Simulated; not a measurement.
# CdO: the cost of one run

Method: DFT PBE, scalar-relativistic, plane waves, PAW, unless a step names another level.

2 further runs of the same task are left out: 1 that didn't finish, 1 set aside as unsound or not needed.

## 1. The structure to begin with

It takes space group P6_3/mmc (No. 194, hexagonal). Conventional cell: a = 3.338 Å, b = 3.338 Å, c = 11.333 Å, α = 90.00°, β = 90.00°, γ = 120.00°. Cd (site symmetry 3m) is surrounded by 6 O at 2.38 to 2.41 Å. O (site symmetry -3m) is surrounded by 6 Cd at 2.38 Å. O (site symmetry -6m2) has 6 Cd at 2.41 Å as nearest neighbours.

As a file:

```cif
data_structure
_symmetry_space_group_name_H-M 'P6_3/mmc'
_symmetry_Int_Tables_number 194
_cell_length_a 3.3384
_cell_length_b 3.3384
_cell_length_c 11.3332
_cell_angle_alpha 90.000
_cell_angle_beta 90.000
_cell_angle_gamma 120.000
_cell_volume 109.38
loop_
_atom_site_label
_atom_site_type_symbol
_atom_site_symmetry_multiplicity
_atom_site_Wyckoff_symbol
_atom_site_fract_x
_atom_site_fract_y
_atom_site_fract_z
_atom_site_occupancy
Cd1 Cd 4 f 0.66667 0.33333 0.12263 1
O1 O 2 a 0.00000 0.00000 0.00000 1
O2 O 2 c 0.33333 0.66667 0.25000 1
```

The cell was relaxed beforehand at this level, from a generated guess; it needn't be the stable form of this composition. At a tolerance of 0.05 Å it has space group P6_3/mmc (No. 194); it has 13.67 Å³/atom, an uncorrected energy of -0.96 eV/atom over the elements.

## 2. Static run: bands, density of states and charges

input.yaml reads:

```yaml
crystal:
  lattice:
    - [3.338370744, 0.0, 0.0]
    - [-1.669185372, 2.8911138716, 0.0]
    - [0.0, 0.0, 11.3331937787]
  atoms:
    - { symbol: Cd, position: [0.6666666667, 0.3333333333, 0.122634935] }
    - { symbol: Cd, position: [0.6666666667, 0.3333333333, 0.377365065] }
    - { symbol: Cd, position: [0.3333333333, 0.6666666667, 0.622634935] }
    - { symbol: Cd, position: [0.3333333333, 0.6666666667, 0.877365065] }
    - { symbol: O, position: [0.0, 0.0, 0.0] }
    - { symbol: O, position: [0.3333333333, 0.6666666667, 0.25] }
    - { symbol: O, position: [0.0, 0.0, 0.5] }
    - { symbol: O, position: [0.6666666667, 0.3333333333, 0.75] }
basis:
  ecutwfc: 420
kpoints:
  mp_grid: { grid: [12, 12, 4] }
  band_path:
    path:
      - [[0.0, 0.0, 0.0], [0.5, 0.0, 0.0], [0.33333333, 0.33333333, 0.0], [0.0, 0.0, 0.0], [0.0, 0.0, 0.5], [0.5, 0.0, 0.5], [0.33333333, 0.33333333, 0.5], [0.0, 0.0, 0.5]]
      - [[0.5, 0.0, 0.5], [0.5, 0.0, 0.0]]
      - [[0.33333333, 0.33333333, 0.5], [0.33333333, 0.33333333, 0.0]]
    npoints: 14
hamiltonian:
  xc: pbe
scf:
  occupations: { method: gaussian, width: 0.1 }
  n_extra_bands: 20
output:
  forces: true
  stress: true
  eigenvalues: true
  populations: true
  dos: { projected: true, de: 0.02, nscf_kmesh: { grid: [15, 15, 5] } }
  bader: true
  write_density: true
  write_potential: true
  elf: true
  volumetric_format: npy
```

The run is started by

```bash
$ dft run input.yaml --threads 1 --pin off --max-ram 2560MiB --backend cpu --events-out ev --progress --plain --runs-dir out
```

Q: Estimate wall time and peak memory on 1 thread of Arm Neoverse V2, shared host.

About 1.9 min, with a peak of 0.79 GiB.
